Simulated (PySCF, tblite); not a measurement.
# C5H4N2: deprotonation

Wanted: deprotonation for C5H4N2 (`C#Cc1ncc[nH]1`).

Computed with tblite 0.8.0 and PySCF 2.14.0 and routines of our own; the level stands in each step. Atoms count from 0.

### Step 1. The system as given

11 atoms, charge 0, multiplicity 1; geometry from: start built from the parent or by distance geometry.

### Step 2. Optimising the geometry with GFN2-xTB

The job: settings as JSON, then the geometry in Å.

```
{"job": {"kind": "relax", "xc": "GFN2-xTB", "basis": "xTB"}, "charge": 0, "multiplicity": 1}
C      3.051400    -0.016900    -0.161800
C      1.826000     0.046900    -0.054400
C      0.416300     0.099200     0.145400
N     -0.238500     1.269400     0.473900
C     -1.556400     0.953000     0.575800
C     -1.754100    -0.380200     0.247100
N     -0.513700    -0.847000    -0.006000
H      4.110000    -0.046900    -0.280800
H     -2.346700     1.629300     0.818100
H     -2.709300    -0.854300     0.248800
H     -0.274200    -1.847200    -0.273000
```

Started as:

```bash
> OMP_NUM_THREADS=1 python redox_run.py task.json out
```

The driver reads the jobs from task.json and runs them one after another.

The log of the run:

```text
step      E/eV     max force
  0    -503.43327    3.732
  1    -503.53660    5.874
  2    -503.61631    3.714
  3    -503.69732    1.331
  4    -503.73310    0.592
  5    -503.76249    0.678
  6    -503.79163    0.591
  7    -503.79978    0.225
  8    -503.80418    0.176
  9    -503.80812    0.215
 10    -503.81058    0.155
 11    -503.81179    0.088
 12    -503.81242    0.083
 13    -503.81281    0.097
 14    -503.81302    0.041
 15    -503.81316    0.040
 16    -503.81335    0.064
 17    -503.81371    0.106
 18    -503.81430    0.133
 19    -503.81510    0.122
 20    -503.81590    0.085
 21    -503.81648    0.074
 22    -503.81684    0.068
 23    -503.81713    0.060
 24    -503.81734    0.040
 25    -503.81750    0.036
 26    -503.81762    0.032
 27    -503.81770    0.023
 28    -503.81773    0.009
```

Step by step:

| step | energy from step 0 (eV) | largest force (eV/Å) |
| --- | --- | --- |
| 0 | 0.0000 | 3.7320 |
| 1 | -0.1033 | 5.8741 |
| 2 | -0.1830 | 3.7144 |
| 3 | -0.2640 | 1.3311 |
| 4 | -0.2998 | 0.5923 |
| 5 | -0.3292 | 0.6775 |
| 6 | -0.3584 | 0.5908 |
| 7 | -0.3665 | 0.2247 |
| 8 | -0.3709 | 0.1758 |
| 9 | -0.3748 | 0.2146 |
| 10 | -0.3773 | 0.1548 |
| 11 | -0.3785 | 0.0880 |
| 12 | -0.3791 | 0.0832 |
| 13 | -0.3795 | 0.0970 |
| 14 | -0.3798 | 0.0406 |
| 15 | -0.3799 | 0.0398 |
| 16 | -0.3801 | 0.0638 |
| 17 | -0.3804 | 0.1061 |
| 18 | -0.3810 | 0.1327 |
| 19 | -0.3818 | 0.1216 |
| 20 | -0.3826 | 0.0849 |
| 21 | -0.3832 | 0.0744 |
| 22 | -0.3836 | 0.0681 |
| 23 | -0.3839 | 0.0595 |
| 24 | -0.3841 | 0.0397 |
| 25 | -0.3842 | 0.0364 |
| 26 | -0.3843 | 0.0320 |
| 27 | -0.3844 | 0.0227 |
| 28 | -0.3845 | 0.0092 |

Distances of close pairs at the start and the end, largest changes first:

| bond | before (Å) | after (Å) | change (Å) |
| --- | --- | --- | --- |
| C2–N3 | 1.381 | 1.314 | -0.067 |
| N6–H10 | 1.063 | 1.007 | -0.056 |
| C2–N6 | 1.335 | 1.367 | +0.031 |
| C0–C1 | 1.232 | 1.201 | -0.031 |
| C1–C2 | 1.425 | 1.405 | -0.019 |
| C4–C5 | 1.387 | 1.368 | -0.019 |
| C0–H7 | 1.066 | 1.049 | -0.017 |
| C5–N6 | 1.349 | 1.363 | +0.014 |

The next job starts from the end point, and lists it.

### Step 3. Infrared spectrum with GFN2-xTB

The job: settings as JSON, then the geometry in Å.

```
{"job": {"kind": "ir", "xc": "GFN2-xTB", "basis": "xTB"}, "charge": 0, "multiplicity": 1}
C      2.964213    -0.051930    -0.173539
C      1.780316     0.072749    -0.013967
C      0.392350     0.200427     0.166530
N     -0.252749     1.293415     0.505160
C     -1.559756     0.952477     0.559978
C     -1.721652    -0.370407     0.250759
N     -0.469576    -0.847052    -0.000338
H      4.000252    -0.144341    -0.309508
H     -2.304901     1.677719     0.817492
H     -2.592855    -0.989410     0.191381
H     -0.224793    -1.788307    -0.260944
```

The log of the run:

```text
mode    cm-1     km/mol
  1     141.4      1.94
  2     150.1      0.41
  3     385.8      2.45
  4     456.0      3.40
  5     573.1      8.36
  6     601.5      1.17
  7     617.7      2.05
  8     620.4     88.60
  9     676.8     13.23
 10     693.4     14.29
 11     759.6      5.12
 12     836.2      5.50
 13     888.2      3.86
 14     962.5      3.12
 15    1079.7     23.67
 16    1121.7      0.19
 17    1131.0     15.39
 18    1255.5     14.60
 19    1365.3     85.84
 20    1373.7      6.19
 21    1446.0     17.42
 22    1522.1     14.75
 23    2257.3      4.03
 24    3171.7      9.28
 25    3184.8     32.42
 26    3396.5     14.19
 27    3468.4      4.97
ZPE 204.183  H(298)-E 222.309  G(298)-E 126.590 kJ/mol  S 321.04 J/(mol K)
```

Which atoms move in the most intense modes:

| cm⁻¹ | km/mol | atoms |
| --- | --- | --- |
| 620 | 88.6 | H10 76 % |
| 1080 | 23.7 | H10 43 %, H9 25 %, H8 17 % |
| 1131 | 15.4 | H10 34 %, H8 29 %, C2 15 % |
| 1256 | 14.6 | N3 29 %, C4 25 %, C5 15 %, N6 13 % |
| 1365 | 85.8 | C2 41 %, N6 19 %, N3 14 % |
| 1446 | 17.4 | C5 35 %, C2 27 %, C4 27 % |
| 1522 | 14.8 | C2 41 %, N3 19 %, C4 16 %, C5 13 % |
| 3185 | 32.4 | H9 51 %, H8 40 % |

### Step 4. Relaxing the molecule at PBE0-D3(BJ)/def2-SVP

Settings changed since step 3:

```diff
@@ -1,2 +1,2 @@
-{"job": {"kind": "ir", "xc": "GFN2-xTB", "basis": "xTB"}, "charge": 0, "multiplicity": 1}
+{"job": {"xc": "PBE0", "basis": "def2-SVP", "d3": "d3bj", "grid": 1, "kind": "geom"}, "charge": 0, "multiplicity": 1}
 C      2.964213    -0.051930    -0.173539
```

The log of the run:

```text
step   0  E = -301.80196481  max force = 0.021042
step   1  E = -301.80371411  max force = 0.003697
step   2  E = -301.80373107  max force = 0.000183
step   3  E = -301.80373311  max force = 0.000296
optimisation converged
```

It took 15 s on 1 thread of Arm Neoverse V2, shared host.

Relaxation path:

| step | energy from step 0 (eV) | largest force component (eV/Å) |
| --- | --- | --- |
| 0 | 0.0000 | 1.0820 |
| 1 | -0.0476 | 0.1901 |
| 2 | -0.0481 | 0.0094 |
| 3 | -0.0481 | 0.0152 |

Close pairs (by a distance rule), those that changed most:

| bond | before (Å) | after (Å) | change (Å) |
| --- | --- | --- | --- |
| C0–H7 | 1.049 | 1.074 | +0.025 |
| C4–H8 | 1.071 | 1.089 | +0.018 |
| C5–H9 | 1.070 | 1.087 | +0.016 |
| C1–C2 | 1.405 | 1.421 | +0.015 |
| C0–C1 | 1.201 | 1.213 | +0.012 |
| C4–C5 | 1.368 | 1.379 | +0.011 |
| N3–C4 | 1.352 | 1.358 | +0.007 |
| C2–N3 | 1.314 | 1.320 | +0.006 |

The next job starts from the end point, and lists it.

| at the end point | value |
| --- | --- |
| point group (found at 0.08 Å tolerance) | Cs |
| rotational constants (GHz, main isotopes) | 9.379, 2.027, 1.667 |
| dipole moment (D) | 3.77 |

### Step 5. Single point (C₅H₄N₂): M06-2X/ma-def2-SVP

Geometry: PBE0-D3(BJ)/def2-SVP.

The job: settings as JSON, then the geometry in Å.

```
{"job": {"kind": "sp", "xc": "M06-2X", "basis": "ma-def2-SVP", "grid": 3}, "charge": 0, "multiplicity": 1}
C      2.985796    -0.052622    -0.174410
C      1.791994     0.088655    -0.013013
C      0.389269     0.220907     0.168801
N     -0.270995     1.314101     0.502073
C     -1.579394     0.952583     0.555743
C     -1.728583    -0.384268     0.250615
N     -0.465259    -0.836405     0.006329
H      4.045549    -0.160239    -0.313836
H     -2.360497     1.667101     0.811492
H     -2.601788    -1.028446     0.189340
H     -0.195337    -1.777087    -0.248684
```

The log of the run:

```text
coarse grid: 46032 points
cycle   1  E = -301.9726756816  dE =  1.654e+00  |g| = 4.356e-01  |ddm| = 6.742e+00
cycle   2  E = -301.9617830471  dE =  1.089e-02  |g| = 5.405e-01  |ddm| = 2.836e+00
cycle   3  E = -302.0264865017  dE = -6.470e-02  |g| = 8.649e-02  |ddm| = 1.721e+00
cycle   4  E = -302.0279855950  dE = -1.499e-03  |g| = 3.724e-02  |ddm| = 1.672e-01
cycle   5  E = -302.0282882151  dE = -3.026e-04  |g| = 1.408e-02  |ddm| = 7.414e-02
cycle   6  E = -302.0283307638  dE = -4.255e-05  |g| = 5.238e-03  |ddm| = 3.225e-02
cycle   7  E = -302.0283380205  dE = -7.257e-06  |g| = 1.108e-03  |ddm| = 1.064e-02
final grid: 137632 points
cycle   8  E = -302.0279767274  dE = -2.180e-06  |g| = 1.787e-03  |ddm| = 3.413e-02
cycle   9  E = -302.0279759414  dE =  7.860e-07  |g| = 2.578e-03  |ddm| = 1.012e-02
cycle  10  E = -302.0279775718  dE = -1.630e-06  |g| = 2.962e-04  |ddm| = 5.373e-03
cycle  11  E = -302.0279775921  dE = -2.037e-08  |g| = 9.606e-05  |ddm| = 8.669e-04
cycle  12  E = -302.0279775941  dE = -1.984e-09  |g| = 5.761e-05  |ddm| = 2.301e-04
converged SCF energy = -302.0279775941
```

It took 9.9 s on 1 thread of Arm Neoverse V2, shared host.

### Step 6. Geometry optimisation with GFN2-xTB

This step treats C5H3N2−, `C#Cc1ncc[n-]1`.

The job: settings as JSON, then the geometry in Å.

```
{"job": {"kind": "relax", "xc": "GFN2-xTB", "basis": "xTB"}, "charge": -1, "multiplicity": 1}
C      3.002000    -0.058700    -0.179700
C      1.781300     0.097300    -0.036000
C      0.406700     0.213300     0.172000
N     -0.273500     1.328700     0.481500
C     -1.582600     0.948700     0.567100
C     -1.739600    -0.386000     0.241800
N     -0.464800    -0.830600    -0.004700
H      4.057000    -0.151200    -0.308800
H     -2.351500     1.660300     0.810300
H     -2.611100    -1.031100     0.194600
```

The log of the run:

```text
step      E/eV     max force
  0    -495.20237    3.220
  1    -495.16219    8.132
  2    -495.39658    1.563
  3    -495.43168    0.736
  4    -495.45908    0.546
  5    -495.47634    0.273
  6    -495.47904    0.189
  7    -495.48140    0.139
  8    -495.48196    0.072
  9    -495.48209    0.038
 10    -495.48216    0.035
 11    -495.48230    0.058
 12    -495.48247    0.065
 13    -495.48263    0.039
 14    -495.48272    0.024
 15    -495.48280    0.031
 16    -495.48291    0.049
 17    -495.48306    0.054
 18    -495.48326    0.041
 19    -495.48345    0.039
 20    -495.48364    0.034
 21    -495.48377    0.041
 22    -495.48383    0.023
 23    -495.48385    0.009
```

The steps of the relaxation: (the energy doesn't fall at every step)

| step | energy from step 0 (eV) | largest force (eV/Å) |
| --- | --- | --- |
| 0 | 0.0000 | 3.2202 |
| 1 | 0.0402 | 8.1323 |
| 2 | -0.1942 | 1.5634 |
| 3 | -0.2293 | 0.7362 |
| 4 | -0.2567 | 0.5458 |
| 5 | -0.2740 | 0.2725 |
| 6 | -0.2767 | 0.1894 |
| 7 | -0.2790 | 0.1388 |
| 8 | -0.2796 | 0.0719 |
| 9 | -0.2797 | 0.0381 |
| 10 | -0.2798 | 0.0354 |
| 11 | -0.2799 | 0.0576 |
| 12 | -0.2801 | 0.0655 |
| 13 | -0.2803 | 0.0393 |
| 14 | -0.2803 | 0.0237 |
| 15 | -0.2804 | 0.0311 |
| 16 | -0.2805 | 0.0488 |
| 17 | -0.2807 | 0.0543 |
| 18 | -0.2809 | 0.0409 |
| 19 | -0.2811 | 0.0387 |
| 20 | -0.2813 | 0.0344 |
| 21 | -0.2814 | 0.0408 |
| 22 | -0.2815 | 0.0233 |
| 23 | -0.2815 | 0.0094 |

Close pairs (by a distance rule), those that changed most:

| bond | before (Å) | after (Å) | change (Å) |
| --- | --- | --- | --- |
| C0–C1 | 1.239 | 1.205 | -0.034 |
| C5–N6 | 1.372 | 1.348 | -0.025 |
| C2–N6 | 1.371 | 1.350 | -0.021 |
| N3–C4 | 1.366 | 1.348 | -0.018 |
| C0–H7 | 1.067 | 1.051 | -0.016 |
| C1–C2 | 1.395 | 1.405 | +0.010 |
| C2–N3 | 1.343 | 1.350 | +0.008 |
| C4–H8 | 1.076 | 1.082 | +0.007 |

The end geometry stands in the next job.

### Step 7. Harmonic vibrations with GFN2-xTB

The job: settings as JSON, then the geometry in Å.

```
{"job": {"kind": "ir", "xc": "GFN2-xTB", "basis": "xTB"}, "charge": -1, "multiplicity": 1}
C      2.947023    -0.021313    -0.170976
C      1.753960     0.059142    -0.021618
C      0.362851     0.156096     0.151427
N     -0.247375     1.310792     0.494791
C     -1.548318     0.962884     0.551897
C     -1.679156    -0.378447     0.243715
N     -0.462888    -0.899837    -0.011869
H      3.987286    -0.096776    -0.300202
H     -2.315196     1.683131     0.806458
H     -2.574329    -0.984998     0.194455
```

The log of the run:

```text
mode    cm-1     km/mol
  1     140.9      0.09
  2     144.5      0.02
  3     349.0     13.47
  4     448.1     10.36
  5     547.9      1.84
  6     607.0      5.89
  7     614.8      0.00
  8     638.5      2.75
  9     690.8     25.38
 10     776.9      0.01
 11     793.0      0.02
 12     920.2      9.88
 13     979.6      0.06
 14    1120.2      8.87
 15    1124.1     14.31
 16    1271.6     21.59
 17    1311.1     14.15
 18    1381.5     18.23
 19    1423.4    154.76
 20    1439.4      0.51
 21    2228.6    198.56
 22    3001.4    179.42
 23    3027.0    391.80
 24    3351.8     13.81
ZPE 169.459  H(298)-E 187.360  G(298)-E 93.666 kJ/mol  S 314.25 J/(mol K)
```

Which atoms move in the most intense modes:

| cm⁻¹ | km/mol | atoms |
| --- | --- | --- |
| 691 | 25.4 | C2 56 %, N6 17 %, N3 17 % |
| 1124 | 14.3 | H9 24 %, H8 24 %, N3 16 %, N6 16 % |
| 1272 | 21.6 | N3 27 %, N6 27 %, C4 21 %, C5 21 % |
| 1382 | 18.2 | C2 64 %, C4 11 %, C5 11 % |
| 1423 | 154.8 | C4 21 %, C5 21 %, C2 17 %, N3 15 % |
| 2229 | 198.6 | C1 59 %, C0 31 % |
| 3001 | 179.4 | H8 47 %, H9 47 % |
| 3027 | 391.8 | H9 46 %, H8 46 % |

### Step 8. Geometry optimisation at PBE0-D3(BJ)/def2-SVP

This step treats C₅H₃N₂−, `C#Cc1ncc[n-]1`.

Settings changed since step 7:

```diff
@@ -1,2 +1,2 @@
-{"job": {"kind": "ir", "xc": "GFN2-xTB", "basis": "xTB"}, "charge": -1, "multiplicity": 1}
+{"job": {"xc": "PBE0", "basis": "def2-SVP", "d3": "d3bj", "grid": 1, "kind": "geom"}, "charge": -1, "multiplicity": 1}
 C      2.947023    -0.021313    -0.170976
```

The log of the run:

```text
step   0  E = -301.23341306  max force = 0.018484
step   1  E = -301.23526119  max force = 0.003780
step   2  E = -301.23527618  max force = 0.000173
optimisation converged
```

It took 10 s on 1 thread of Arm Neoverse V2, shared host.

Relaxation path:

| step | energy from step 0 (eV) | largest force component (eV/Å) |
| --- | --- | --- |
| 0 | 0.0000 | 0.9505 |
| 1 | -0.0503 | 0.1944 |
| 2 | -0.0507 | 0.0089 |

Distances of close pairs at the start and the end, largest changes first:

| bond | before (Å) | after (Å) | change (Å) |
| --- | --- | --- | --- |
| C1–C2 | 1.405 | 1.427 | +0.022 |
| C0–H7 | 1.051 | 1.072 | +0.021 |
| C4–C5 | 1.382 | 1.403 | +0.020 |
| C0–C1 | 1.205 | 1.221 | +0.016 |
| C5–H9 | 1.082 | 1.095 | +0.013 |
| C4–H8 | 1.082 | 1.095 | +0.013 |
| C2–N6 | 1.350 | 1.355 | +0.005 |
| C2–N3 | 1.350 | 1.355 | +0.004 |

The end geometry stands in the next job.

| at the end point | value |
| --- | --- |
| point group (found at 0.08 Å tolerance) | C2v |
| rotational constants (GHz, main isotopes) | 9.607, 2.075, 1.706 |

### Step 9. Single point (C₅H₃N₂−, C#Cc1ncc[n-]1): M06-2X/ma-def2-SVP

Geometry: PBE0-D3(BJ)/def2-SVP.

The job: settings as JSON, then the geometry in Å.

```
{"job": {"kind": "sp", "xc": "M06-2X", "basis": "ma-def2-SVP", "grid": 3}, "charge": -1, "multiplicity": 1}
C      2.973104    -0.019746    -0.169280
C      1.764533     0.063149    -0.019821
C      0.350945     0.158423     0.153988
N     -0.256437     1.319886     0.497219
C     -1.556229     0.970064     0.551547
C     -1.684948    -0.391427     0.238700
N     -0.467039    -0.908394    -0.014953
H      4.034403    -0.093115    -0.300634
H     -2.338211     1.692514     0.807977
H     -2.592978    -1.001542     0.189228
```

The log of the run:

```text
coarse grid: 43560 points
cycle   1  E = -301.4146289886  dE =  1.426e+00  |g| = 4.333e-01  |ddm| = 6.503e+00
cycle   2  E = -301.4319645314  dE = -1.734e-02  |g| = 4.404e-01  |ddm| = 2.523e+00
cycle   3  E = -301.4751634150  dE = -4.320e-02  |g| = 7.012e-02  |ddm| = 1.440e+00
cycle   4  E = -301.4759827950  dE = -8.194e-04  |g| = 4.434e-02  |ddm| = 1.906e-01
cycle   5  E = -301.4764262449  dE = -4.434e-04  |g| = 1.634e-02  |ddm| = 1.305e-01
cycle   6  E = -301.4764925447  dE = -6.630e-05  |g| = 3.547e-03  |ddm| = 2.836e-02
cycle   7  E = -301.4764970069  dE = -4.462e-06  |g| = 1.182e-03  |ddm| = 1.046e-02
final grid: 127824 points
cycle   8  E = -301.4760517342  dE = -2.423e-06  |g| = 1.790e-03  |ddm| = 3.275e-02
cycle   9  E = -301.4760515335  dE =  2.008e-07  |g| = 2.154e-03  |ddm| = 9.864e-03
cycle  10  E = -301.4760525880  dE = -1.055e-06  |g| = 1.910e-04  |ddm| = 4.215e-03
cycle  11  E = -301.4760525979  dE = -9.912e-09  |g| = 1.121e-04  |ddm| = 7.191e-04
cycle  12  E = -301.4760526015  dE = -3.606e-09  |g| = 5.242e-05  |ddm| = 3.134e-04
converged SCF energy = -301.4760526015
```

It took 8.8 s on 1 thread of Arm Neoverse V2, shared host.

### Step 10. Geometry optimisation with GFN2-xTB

This step treats C₅H₃N₂−, `[C-]#Cc1ncc[nH]1`.

The job: settings as JSON, then the geometry in Å.

```
{"job": {"kind": "relax", "xc": "GFN2-xTB", "basis": "xTB"}, "charge": -1, "multiplicity": 1}
C      3.002000    -0.058700    -0.179700
C      1.781300     0.097300    -0.036000
C      0.406700     0.213300     0.172000
N     -0.273500     1.328700     0.481500
C     -1.582600     0.948700     0.567100
C     -1.739600    -0.386000     0.241800
N     -0.464800    -0.830600    -0.004700
H     -2.349000     1.676100     0.816500
H     -2.592800    -1.035300     0.188100
H     -0.204700    -1.779800    -0.243400
```

The log of the run:

```text
step      E/eV     max force
  0    -493.71066    1.177
  1    -493.73262    0.456
  2    -493.73951    0.299
  3    -493.74169    0.295
  4    -493.74350    0.087
  5    -493.74405    0.068
  6    -493.74447    0.062
  7    -493.74494    0.065
  8    -493.74536    0.052
  9    -493.74565    0.042
 10    -493.74579    0.034
 11    -493.74588    0.026
 12    -493.74599    0.030
 13    -493.74614    0.039
 14    -493.74628    0.036
 15    -493.74641    0.031
 16    -493.74652    0.025
 17    -493.74661    0.028
 18    -493.74668    0.024
 19    -493.74672    0.019
 20    -493.74674    0.015
 21    -493.74676    0.010
```

Step by step:

| step | energy from step 0 (eV) | largest force (eV/Å) |
| --- | --- | --- |
| 0 | 0.0000 | 1.1766 |
| 1 | -0.0220 | 0.4558 |
| 2 | -0.0288 | 0.2990 |
| 3 | -0.0310 | 0.2946 |
| 4 | -0.0328 | 0.0872 |
| 5 | -0.0334 | 0.0677 |
| 6 | -0.0338 | 0.0623 |
| 7 | -0.0343 | 0.0648 |
| 8 | -0.0347 | 0.0520 |
| 9 | -0.0350 | 0.0420 |
| 10 | -0.0351 | 0.0341 |
| 11 | -0.0352 | 0.0264 |
| 12 | -0.0353 | 0.0303 |
| 13 | -0.0355 | 0.0394 |
| 14 | -0.0356 | 0.0362 |
| 15 | -0.0358 | 0.0307 |
| 16 | -0.0359 | 0.0251 |
| 17 | -0.0359 | 0.0277 |
| 18 | -0.0360 | 0.0241 |
| 19 | -0.0361 | 0.0193 |
| 20 | -0.0361 | 0.0145 |
| 21 | -0.0361 | 0.0099 |

Close pairs (by a distance rule), those that changed most:

| bond | before (Å) | after (Å) | change (Å) |
| --- | --- | --- | --- |
| C4–C5 | 1.383 | 1.362 | -0.021 |
| C2–N6 | 1.371 | 1.385 | +0.014 |
| C2–N3 | 1.343 | 1.333 | -0.010 |
| N3–C4 | 1.366 | 1.357 | -0.009 |
| C5–N6 | 1.372 | 1.379 | +0.007 |
| N6–H9 | 1.013 | 1.006 | -0.006 |
| C4–H7 | 1.086 | 1.079 | -0.006 |
| C0–C1 | 1.239 | 1.242 | +0.003 |

The final coordinates are the input of the step that follows.

### Step 11. Vibrational analysis with GFN2-xTB

The job: settings as JSON, then the geometry in Å.

```
{"job": {"kind": "ir", "xc": "GFN2-xTB", "basis": "xTB"}, "charge": -1, "multiplicity": 1}
C      2.996896    -0.102165    -0.199908
C      1.784459     0.099294    -0.020168
C      0.408681     0.243364     0.165760
N     -0.289962     1.327670     0.500753
C     -1.590178     0.943612     0.551580
C     -1.733073    -0.377078     0.252548
N     -0.453550    -0.828714     0.004348
H     -2.364993     1.650909     0.805235
H     -2.594080    -1.020078     0.194996
H     -0.181227    -1.762986    -0.251913
```

The log of the run:

```text
mode    cm-1     km/mol
  1     143.9      5.98
  2     167.8      8.86
  3     383.4     18.52
  4     465.0     52.23
  5     503.6      0.24
  6     571.9     16.12
  7     592.6      7.55
  8     660.9      9.47
  9     687.6      9.85
 10     817.4      0.70
 11     876.5      3.26
 12     930.2      1.53
 13    1060.9      6.63
 14    1106.8     39.68
 15    1122.2      9.63
 16    1220.4     21.24
 17    1295.6     24.55
 18    1344.7    169.67
 19    1468.3    209.20
 20    1517.9     10.92
 21    2030.6    106.70
 22    3057.0    136.36
 23    3087.4    196.12
 24    3457.6     11.41
ZPE 170.889  H(298)-E 188.567  G(298)-E 93.673 kJ/mol  S 318.28 J/(mol K)
```

The strongest bands and the atoms that carry them (share of the mass-weighted mode):

| cm⁻¹ | km/mol | atoms |
| --- | --- | --- |
| 465 | 52.2 | H9 64 %, C1 13 % |
| 1107 | 39.7 | C2 29 %, H8 19 %, H9 18 %, H7 15 % |
| 1296 | 24.6 | N6 37 %, C5 24 %, C2 15 %, H9 12 % |
| 1345 | 169.7 | C4 26 %, N3 20 %, C5 15 %, H7 12 % |
| 1468 | 209.2 | C2 62 %, N3 13 %, N6 11 % |
| 2031 | 106.7 | C1 59 %, C0 39 % |
| 3057 | 136.4 | H7 80 %, H8 12 % |
| 3087 | 196.1 | H8 80 %, H7 12 % |

### Step 12. Optimising the geometry at PBE0-D3(BJ)/def2-SVP

This step treats C₅H₃N₂−, `[C-]#Cc1ncc[nH]1`.

Settings changed since step 11:

```diff
@@ -1,2 +1,2 @@
-{"job": {"kind": "ir", "xc": "GFN2-xTB", "basis": "xTB"}, "charge": -1, "multiplicity": 1}
+{"job": {"xc": "PBE0", "basis": "def2-SVP", "d3": "d3bj", "grid": 1, "kind": "geom"}, "charge": -1, "multiplicity": 1}
 C      2.996896    -0.102165    -0.199908
```

The log of the run:

```text
step   0  E = -301.19563252  max force = 0.019795
step   1  E = -301.19688170  max force = 0.003149
step   2  E = -301.19691321  max force = 0.000481
step   3  E = -301.19691903  max force = 0.000332
optimisation converged
```

Run time: 14 s. Hardware: 1 thread of Arm Neoverse V2, shared host.

Along the way:

| step | energy from step 0 (eV) | largest force component (eV/Å) |
| --- | --- | --- |
| 0 | 0.0000 | 1.0179 |
| 1 | -0.0340 | 0.1619 |
| 2 | -0.0348 | 0.0247 |
| 3 | -0.0350 | 0.0171 |

Close pairs (by a distance rule), those that changed most:

| bond | before (Å) | after (Å) | change (Å) |
| --- | --- | --- | --- |
| C1–C2 | 1.396 | 1.411 | +0.015 |
| C4–C5 | 1.362 | 1.376 | +0.014 |
| C4–H7 | 1.079 | 1.092 | +0.013 |
| C0–C1 | 1.242 | 1.254 | +0.012 |
| C5–H8 | 1.076 | 1.088 | +0.012 |
| C2–N6 | 1.385 | 1.379 | -0.006 |
| C5–N6 | 1.379 | 1.374 | -0.006 |
| N3–C4 | 1.357 | 1.362 | +0.006 |

The final coordinates are the input of the step that follows.

| at the end point | value |
| --- | --- |
| point group (found at 0.08 Å tolerance) | Cs |
| rotational constants (GHz, main isotopes) | 9.402, 2.125, 1.733 |

(Continued in part 2 of 2.)
